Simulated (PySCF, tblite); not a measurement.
**C₅H₁₃BOSi: geometry, infrared bands and NMR shifts**

Wanted: the infrared bands and NMR shifts of C₅H₁₃BOSi (`B[C@H]1CO[Si](C)(C)C1`), by calculation.

Programs: tblite 0.8.0 and PySCF 2.14.0, with density-fitted response routines of our own. Each step states its level of theory. These are calculated values for one molecule in the gas phase, unless marked as measured. Atoms count from 0, in the outputs and in this text.

## (1) The molecule as given

21 atoms, charge 0, multiplicity 1; geometry from: force field or distance geometry start.

Bonds of the start (Å): B0–C1 1.61, C1–C2 1.51, C2–O3 1.42, O3–Si4 1.74, Si4–C5 1.85, Si4–C6 1.85, Si4–C7 1.88, C7–C1 1.53, B0–H8 1.19, B0–H9 1.20, C1–H10 1.09, C2–H11 1.09, C2–H12 1.13, C5–H13 1.10, C5–H14 1.12, C5–H15 1.11, C6–H16 1.09, C6–H17 1.11, C6–H18 1.11, C7–H19 1.11, C7–H20 1.10.

## (2) Geometry optimisation with GFN2-xTB

Job settings and geometry (Å):

```
{"job": {"kind": "relax", "xc": "GFN2-xTB", "basis": "xTB"}, "charge": 0, "multiplicity": 1}
B      2.832600    -0.156900     0.663200
C      1.602500     0.206000    -0.314900
C      0.986800    -1.052000    -0.878900
O     -0.177500    -0.627900    -1.580000
Si    -0.986500     0.113900    -0.230200
C     -1.706800    -1.262900     0.777000
C     -2.218000     1.386500    -0.767400
C      0.545300     0.873000     0.563700
H      3.917300    -0.094800     0.185300
H      2.747200     0.226100     1.793600
H      1.906000     0.892100    -1.111000
H      1.655600    -1.638900    -1.507300
H      0.583400    -1.620400     0.007400
H     -2.802500    -1.240500     0.803800
H     -1.241800    -1.268700     1.790600
H     -1.435500    -2.235300     0.310600
H     -3.040200     0.997400    -1.376500
H     -2.656100     1.831500     0.153600
H     -1.668900     2.163800    -1.336500
H      0.543700     1.972600     0.439300
H      0.604400     0.552200     1.614200
```

Launch:

```sh
$ OMP_NUM_THREADS=1 python probes_run.py task.json out
```

This one command runs all jobs of the session in turn.

Standard output:

```text
step      E/eV     max force
  0    -662.11100    2.610
  1    -662.47168    1.676
  2    -662.68687    0.987
  3    -662.78797    0.764
  4    -662.90190    0.501
  5    -662.93325    0.441
  6    -662.97551    0.441
  7    -663.00737    0.466
  8    -663.03834    0.388
  9    -663.06203    0.352
 10    -663.08117    0.297
 11    -663.09586    0.267
 12    -663.10814    0.216
 13    -663.11832    0.216
 14    -663.12821    0.217
 15    -663.13898    0.213
 16    -663.14959    0.219
 17    -663.15907    0.203
 18    -663.16813    0.246
 19    -663.17814    0.325
 20    -663.19067    0.392
 21    -663.20450    0.285
 22    -663.21619    0.214
 23    -663.22621    0.239
 24    -663.23847    0.368
 25    -663.25260    0.389
 26    -663.26355    0.215
 27    -663.26977    0.178
 28    -663.27384    0.152
 29    -663.27807    0.211
 30    -663.28215    0.157
 31    -663.28469    0.108
 32    -663.28599    0.097
 33    -663.28725    0.115
 34    -663.28906    0.110
 35    -663.29165    0.122
 36    -663.29335    0.123
 37    -663.29515    0.098
 38    -663.29718    0.109
 39    -663.29958    0.104
 40    -663.30148    0.094
 41    -663.30265    0.072
 42    -663.30353    0.082
 43    -663.30459    0.105
 44    -663.30593    0.112
 45    -663.30728    0.083
 46    -663.30841    0.085
 47    -663.30942    0.073
 48    -663.31053    0.099
 49    -663.31174    0.121
 50    -663.31281    0.099
 51    -663.31355    0.052
 52    -663.31403    0.044
 53    -663.31445    0.049
 54    -663.31491    0.067
 55    -663.31550    0.068
 56    -663.31621    0.062
 57    -663.31702    0.064
 58    -663.31787    0.069
 59    -663.31865    0.065
 60    -663.31933    0.051
 61    -663.31988    0.055
 62    -663.32037    0.059
 63    -663.32089    0.048
 64    -663.32140    0.050
 65    -663.32178    0.052
 66    -663.32209    0.052
 67    -663.32244    0.050
 68    -663.32303    0.054
 69    -663.32391    0.070
 70    -663.32498    0.082
 71    -663.32617    0.089
 72    -663.32763    0.094
 73    -663.32970    0.107
 74    -663.33241    0.128
 75    -663.33539    0.125
 76    -663.33802    0.154
 77    -663.34067    0.176
 78    -663.34329    0.142
 79    -663.34661    0.109
 80    -663.34840    0.064
 81    -663.34927    0.069
 82    -663.34980    0.064
 83    -663.35038    0.051
 84    -663.35089    0.047
 85    -663.35140    0.051
 86    -663.35197    0.057
 87    -663.35271    0.057
 88    -663.35337    0.046
 89    -663.35394    0.050
 90    -663.35445    0.051
 91    -663.35502    0.043
 92    -663.35555    0.040
 93    -663.35602    0.042
 94    -663.35659    0.047
 95    -663.35741    0.057
 96    -663.35852    0.100
 97    -663.35932    0.048
 98    -663.36004    0.069
 99    -663.36045    0.053
100    -663.36100    0.045
101    -663.36133    0.052
102    -663.36187    0.060
103    -663.36220    0.043
104    -663.36256    0.045
105    -663.36296    0.046
106    -663.36345    0.056
107    -663.36394    0.047
108    -663.36440    0.045
109    -663.36482    0.050
110    -663.36522    0.053
111    -663.36567    0.059
112    -663.36626    0.054
113    -663.36691    0.081
114    -663.36783    0.068
115    -663.36896    0.066
116    -663.37015    0.052
117    -663.37064    0.051
118    -663.37098    0.069
119    -663.37114    0.073
120    -663.37145    0.028
121    -663.37164    0.030
122    -663.37191    0.040
123    -663.37221    0.039
124    -663.37258    0.051
125    -663.37326    0.073
126    -663.37440    0.097
127    -663.37585    0.086
128    -663.37518    0.249
129    -663.37755    0.047
130    -663.37795    0.042
131    -663.37844    0.069
132    -663.37864    0.050
133    -663.37909    0.048
134    -663.37944    0.033
135    -663.37973    0.036
136    -663.37996    0.028
137    -663.38022    0.038
138    -663.38042    0.043
139    -663.38063    0.035
140    -663.38085    0.034
141    -663.38130    0.041
142    -663.38173    0.051
143    -663.38284    0.131
144    -663.38426    0.109
145    -663.38392    0.412
146    -663.38835    0.116
147    -663.39023    0.132
148    -663.38831    0.501
149    -663.39243    0.089
150    -663.39354    0.104
151    -663.39520    0.410
152    -663.39781    0.141
153    -663.39938    0.103
154    -663.39998    0.375
155    -663.40343    0.156
156    -663.40517    0.124
157    -663.40733    0.342
158    -663.41083    0.088
159    -663.41262    0.074
160    -663.41410    0.097
161    -663.41489    0.077
162    -663.41546    0.071
163    -663.41695    0.068
164    -663.41745    0.048
165    -663.41800    0.044
166    -663.41853    0.056
167    -663.41903    0.055
168    -663.41949    0.052
169    -663.41996    0.035
170    -663.42045    0.052
171    -663.42094    0.052
172    -663.42142    0.058
173    -663.42193    0.078
174    -663.42245    0.077
175    -663.42292    0.062
176    -663.42328    0.042
177    -663.42358    0.040
178    -663.42387    0.037
179    -663.42416    0.046
180    -663.42440    0.042
181    -663.42455    0.032
182    -663.42466    0.021
183    -663.42475    0.019
184    -663.42482    0.020
185    -663.42487    0.022
186    -663.42493    0.020
187    -663.42498    0.019
188    -663.42505    0.017
189    -663.42514    0.023
190    -663.42527    0.031
191    -663.42546    0.032
192    -663.42569    0.043
193    -663.42593    0.046
194    -663.42614    0.041
195    -663.42634    0.030
196    -663.42653    0.027
197    -663.42668    0.025
198    -663.42677    0.025
199    -663.42686    0.019
200    -663.42694    0.027
201    -663.42701    0.019
202    -663.42706    0.018
203    -663.42711    0.018
204    -663.42716    0.019
205    -663.42721    0.019
206    -663.42727    0.022
207    -663.42734    0.024
208    -663.42745    0.022
209    -663.42761    0.026
210    -663.42780    0.029
211    -663.42802    0.033
212    -663.42825    0.042
213    -663.42844    0.027
214    -663.42866    0.047
215    -663.42893    0.043
216    -663.42930    0.029
217    -663.42944    0.034
218    -663.42958    0.023
219    -663.42968    0.026
220    -663.42978    0.020
221    -663.42984    0.015
222    -663.42986    0.014
223    -663.42989    0.011
224    -663.42991    0.010
225    -663.42993    0.011
226    -663.42994    0.011
227    -663.42995    0.007
```

Step by step: (not every step is listed)

```csv
step,energy from step 0 (eV),largest force (eV/Å)
0,0.0000,2.6103
1,-0.3607,1.6761
2,-0.5759,0.9874
3,-0.6770,0.7641
4,-0.7909,0.5005
5,-0.8223,0.4410
6,-0.8645,0.4407
7,-0.8964,0.4663
8,-0.9273,0.3879
29,-1.1671,0.2111
50,-1.2018,0.0991
71,-1.2152,0.0894
92,-1.2446,0.0400
113,-1.2559,0.0812
134,-1.2684,0.0334
155,-1.2924,0.1565
176,-1.3123,0.0416
197,-1.3157,0.0249
218,-1.3186,0.0230
222,-1.3189,0.0139
223,-1.3189,0.0110
224,-1.3189,0.0102
225,-1.3189,0.0108
226,-1.3189,0.0112
227,-1.3189,0.0071
```

Distances of close pairs at the start and the end, largest changes first:

```csv
bond,before (Å),after (Å),change (Å)
O3–Si4,1.740,1.641,-0.099
B0–C1,1.613,1.561,-0.052
Si4–C6,1.851,1.901,+0.050
Si4–C5,1.852,1.901,+0.050
C2–H12,1.128,1.095,-0.033
Si4–C7,1.885,1.917,+0.032
C5–H14,1.115,1.086,-0.029
C6–H17,1.113,1.085,-0.028
```

The next job starts from the end point, and lists it.

## (3) Vibrational analysis with GFN2-xTB

Job settings and geometry (Å):

```
{"job": {"kind": "ir", "xc": "GFN2-xTB", "basis": "xTB"}, "charge": 0, "multiplicity": 1}
B      2.922233     0.306170     0.574747
C      1.634821     0.319925    -0.307347
C      1.218968    -0.960765    -1.032601
O     -0.180867    -0.967808    -1.230221
Si    -1.013334    -0.094751    -0.118134
C     -2.093003    -1.204434     0.985349
C     -2.048198     1.256230    -0.964292
C      0.547384     0.575648     0.770150
H      3.306911    -0.698319     1.034789
H      3.446400     1.313690     0.852143
H      1.566464     1.138171    -1.028938
H      1.692879    -1.038241    -2.014224
H      1.486452    -1.844004    -0.443770
H     -2.638710    -0.618157     1.716453
H     -1.508972    -1.946814     1.520821
H     -2.822475    -1.734128     0.381406
H     -2.744427     0.810633    -1.667204
H     -2.628384     1.814561    -0.237788
H     -1.432203     1.960767    -1.514541
H      0.518534     1.625160     1.048598
H      0.760605     0.003409     1.674133
```

Standard output:

```text
mode    cm-1     km/mol
  1      55.6      0.35
  2      83.9      0.01
  3      96.7      0.18
  4     117.1      3.81
  5     130.1      3.27
  6     166.7      2.26
  7     177.0      1.79
  8     221.7      4.69
  9     246.8     22.36
 10     277.2      0.91
 11     357.5      0.67
 12     398.0     18.61
 13     540.9     11.05
 14     651.2      1.42
 15     719.1     48.62
 16     741.5      5.52
 17     764.5     13.06
 18     780.7      6.64
 19     786.6      6.34
 20     795.4      6.13
 21     819.0    155.52
 22     837.4    181.36
 23     850.5    217.26
 24     878.8    215.27
 25     899.6     49.13
 26     990.3      3.89
 27    1014.4      4.66
 28    1056.6    183.24
 29    1080.0      9.33
 30    1120.0     60.61
 31    1170.1     25.13
 32    1191.9     75.63
 33    1214.2     10.96
 34    1267.4     12.59
 35    1295.0      5.32
 36    1341.0     10.74
 37    1370.3     23.60
 38    1374.6     12.82
 39    1476.5      0.70
 40    1479.7      3.39
 41    1482.7      1.06
 42    1483.1      0.57
 43    1486.6      0.82
 44    1489.4      0.12
 45    2636.9    124.61
 46    2670.9    136.15
 47    2919.5     35.89
 48    2950.2     51.32
 49    2959.1     49.43
 50    2969.4     67.23
 51    3026.3     27.66
 52    3040.6     19.65
 53    3044.0     24.87
 54    3050.4      0.33
 55    3053.6     52.49
 56    3056.6      1.02
 57    3060.7     46.46
```

The strongest bands and the atoms that carry them (share of the mass-weighted mode):

```csv
cm⁻¹,km/mol,atoms
819,155.5,"H8 35 %, H9 34 %, B0 26 %"
837,181.4,"Si4 24 %, H14 18 %, H18 11 %"
850,217.3,"Si4 17 %, H15 17 %, H16 16 %"
879,215.3,"Si4 29 %, H17 11 %"
1057,183.2,"O3 45 %, C2 43 %"
1192,75.6,"H9 36 %, H8 28 %, B0 15 %"
2637,124.6,"H8 59 %, H9 37 %"
2671,136.2,"H9 56 %, H8 33 %, B0 11 %"
```

## (4) Nuclear shieldings: PBE0/pcSseg-1

Same as in step 3 but for these lines:

```diff
@@ -1,2 +1,2 @@
-{"job": {"kind": "ir", "xc": "GFN2-xTB", "basis": "xTB"}, "charge": 0, "multiplicity": 1}
+{"job": {"kind": "nmr", "xc": "PBE0", "basis": "pcSseg-1"}, "charge": 0, "multiplicity": 1}
 B      2.922233     0.306170     0.574747
```

With the program's defaults for keys left out, this is: GIAO PBE0/pcSseg-1 NMR shielding, non-relativistic, gas phase.

Standard output:

```text
coarse grid: 17288 points
cycle   1  E = -587.2515278038  dE =  7.702e-01  |g| = 7.711e-01  |ddm| = 3.979e+00
cycle   2  E = -587.1532832588  dE =  9.824e-02  |g| = 1.069e+00  |ddm| = 1.661e+00
cycle   3  E = -587.3715431164  dE = -2.183e-01  |g| = 1.439e-01  |ddm| = 1.142e+00
cycle   4  E = -587.3755918512  dE = -4.049e-03  |g| = 3.530e-02  |ddm| = 1.410e-01
cycle   5  E = -587.3758697255  dE = -2.779e-04  |g| = 8.038e-03  |ddm| = 3.267e-02
cycle   6  E = -587.3758840418  dE = -1.432e-05  |g| = 2.644e-03  |ddm| = 9.375e-03
cycle   7  E = -587.3758857763  dE = -1.735e-06  |g| = 4.887e-04  |ddm| = 2.703e-03
final grid: 160224 points
cycle   8  E = -587.4316998374  dE = -4.413e-05  |g| = 1.181e-02  |ddm| = 3.110e-02
cycle   9  E = -587.4316733434  dE =  2.649e-05  |g| = 1.675e-02  |ddm| = 2.097e-02
cycle  10  E = -587.4317296652  dE = -5.632e-05  |g| = 1.796e-03  |ddm| = 1.304e-02
cycle  11  E = -587.4317303215  dE = -6.563e-07  |g| = 2.041e-04  |ddm| = 1.708e-03
cycle  12  E = -587.4317303297  dE = -8.187e-09  |g| = 6.706e-05  |ddm| = 2.298e-04
cycle  13  E = -587.4317303308  dE = -1.057e-09  |g| = 2.255e-05  |ddm| = 8.109e-05
cycle  14  E = -587.4317303309  dE = -1.191e-10  |g| = 5.901e-06  |ddm| = 2.511e-05
converged SCF energy = -587.4317303309

GIAO shielding tensors (ppm)
atom      isotropic    diamagn.    paramagn.     s11        s22        s33       span
  0 B       25.950     193.003    -167.053    -40.638    -10.565    129.052    169.691
  1 C      143.472     255.125    -111.653    107.613    158.671    164.133     56.520
  2 C      108.900     243.564    -134.663     66.605    107.045    153.051     86.445
  3 O      270.762     399.218    -128.456    224.170    259.814    328.301    104.131
  4 Si     317.420     881.491    -564.071    293.926    302.132    356.203     62.277
  5 C      186.725     255.488     -68.762    179.318    184.628    196.230     16.912
  6 C      186.032     255.637     -69.605    177.598    185.037    195.462     17.864
  7 C      184.577     258.654     -74.077    164.915    183.380    205.436     40.521
  8 H       24.768      30.352      -5.585     17.590     27.115     29.598     12.008
  9 H       24.760      29.865      -5.105     18.713     26.353     29.214     10.501
 10 H       29.018      33.632      -4.614     24.591     27.166     35.296     10.705
 11 H       27.152      29.318      -2.167     22.222     26.222     33.010     10.788
 12 H       27.772      31.430      -3.657     22.481     26.084     34.753     12.272
 13 H       31.779      30.863       0.916     27.659     29.117     38.560     10.901
 14 H       31.620      32.325      -0.705     26.654     29.694     38.512     11.857
 15 H       31.279      29.918       1.361     26.963     28.627     38.247     11.284
 16 H       31.297      30.070       1.227     27.098     28.672     38.121     11.023
 17 H       31.849      30.909       0.940     27.644     29.018     38.885     11.241
 18 H       31.483      32.559      -1.076     26.558     29.833     38.057     11.500
 19 H       31.799      34.466      -2.667     26.705     28.344     40.347     13.643
 20 H       31.917      35.174      -3.257     26.901     30.413     38.437     11.537
```

It took 45 s on 1 thread of Arm Neoverse V1, shared host; peak memory 0.92 GiB.

The references, computed at this level on geometries of the same kind, shield at (ppm): 1H TMS 31.72, 13C TMS 186.9, 29Si TMS 349.2, 17O H2O 336.1, 11B BF3·OEt2 100.1. Their shielding less the atom's gives the shift. The references are single molecules in the gas phase, so shifts against H2O, NH3, PH3, H3PO4 or CFCl3 are not on the usual liquid scales and can be off by tens of ppm. Atoms listed in one row are averaged.

```csv
atoms,environment,σ (ppm),δ (ppm),δ scaled to CDCl3
C2,sp3 CH2 bonded to O,108.9,78.0,74.2
C1,sp3 CH bonded to B,143.5,43.5,40.5
C7,sp3 CH2 bonded to Si,184.6,2.3,0.4
C6,methyl carbon bonded to Si,186.0,0.9,-1.0
C5,methyl carbon bonded to Si,186.7,0.2,-1.7
"H8, H9",hydrogen on a boron bonded to C,24.76,6.95,–
H11,hydrogen on an sp3 CH2 bonded to O,27.15,4.57,4.41
H12,hydrogen on an sp3 CH2 bonded to O,27.77,3.94,3.82
H10,hydrogen on an sp3 CH bonded to B,29.02,2.70,2.65
"H16, H17, H18",hydrogen on a methyl carbon bonded to Si,31.54,0.17,0.27
"H13, H14, H15",hydrogen on a methyl carbon bonded to Si,31.56,0.16,0.25
H19,hydrogen on an sp3 CH2 bonded to Si,31.80,-0.08,0.03
H20,hydrogen on an sp3 CH2 bonded to Si,31.92,-0.20,-0.08
B0,"boron bonded to C, 2 H",25.9,74.1,–
O3,"oxygen bonded to C, Si, in a 5-membered ring",270.8,65.3,–
Si4,"silicon bonded to 3 C, O, in a 5-membered ring",317.4,31.7,–
```

The scaled column applies a straight-line fit of computed shieldings to shifts measured in CDCl3 (root-mean-square error 0.16 ppm for H, 1.9 ppm for C).

Charges from the same density, by scheme (e):

```csv
atoms,Mulliken,IAO,Hirshfeld,ESP fit
B0,0.21,0.04,0.14,0.16
C1,-0.51,-0.26,-0.10,0.03
C2,0.19,-0.05,0.00,0.12
O3,-0.64,-0.65,-0.24,-0.57
Si4,1.13,1.27,0.46,1.13
C5,-0.64,-0.74,-0.22,-0.85
C6,-0.63,-0.74,-0.22,-0.81
C7,-0.59,-0.54,-0.15,-0.61
```

Mayer bond orders: B0–C1 0.96, C1–C2 1.02, C2–O3 0.89, O3–Si4 1.00, Si4–C5 0.95, Si4–C6 0.96, Si4–C7 0.83, C7–C1 0.97.

Ring of atoms C1, C2, O3, Si4, C7: NICS(0) -5.8, NICS(1) -3.2, NICS(1)zz -3.4 ppm (means of both faces).

## (5) Results

| quantity | value |
| --- | --- |
| strongest single infrared mode (GFN2-xTB) | 850 cm⁻¹, 217 km/mol |
| zero-point energy (GFN2-xTB) | 107.5 kcal/mol |
| 13C shifts against TMS (PBE0/pcSseg-1) | 78.0, 43.5, 2.3, 0.9, 0.2 ppm |
| 1H shifts against TMS (PBE0/pcSseg-1, means over atoms taken as alike) | 6.95, 4.57, 3.94, 2.70, 0.17, 0.16, -0.08, -0.20 ppm |
| 11B shifts against BF3·OEt2 (PBE0/pcSseg-1) | 74.1 ppm |
| 17O shifts against H2O (PBE0/pcSseg-1) | 65.3 ppm |
| 29Si shifts against TMS (PBE0/pcSseg-1) | 31.7 ppm |

The optimisation took 227 steps and gained 1.319 eV; among the close pairs (by a distance rule), O3–Si4 changed most, from 1.740 to 1.641 Å. No mode is imaginary among the 57: a minimum at this level. The strongest single mode, at 850 cm⁻¹, has its largest shares on Si4, H15 and H16 (the list is cut at 3 atoms). Unscaled tight-binding wavenumbers are off by several per cent, some by more. Its intensities can rank the bands wrongly. At PBE0/pcSseg-1: The widest tensor belongs to B0: span 170 ppm, with a paramagnetic part of -167 ppm.
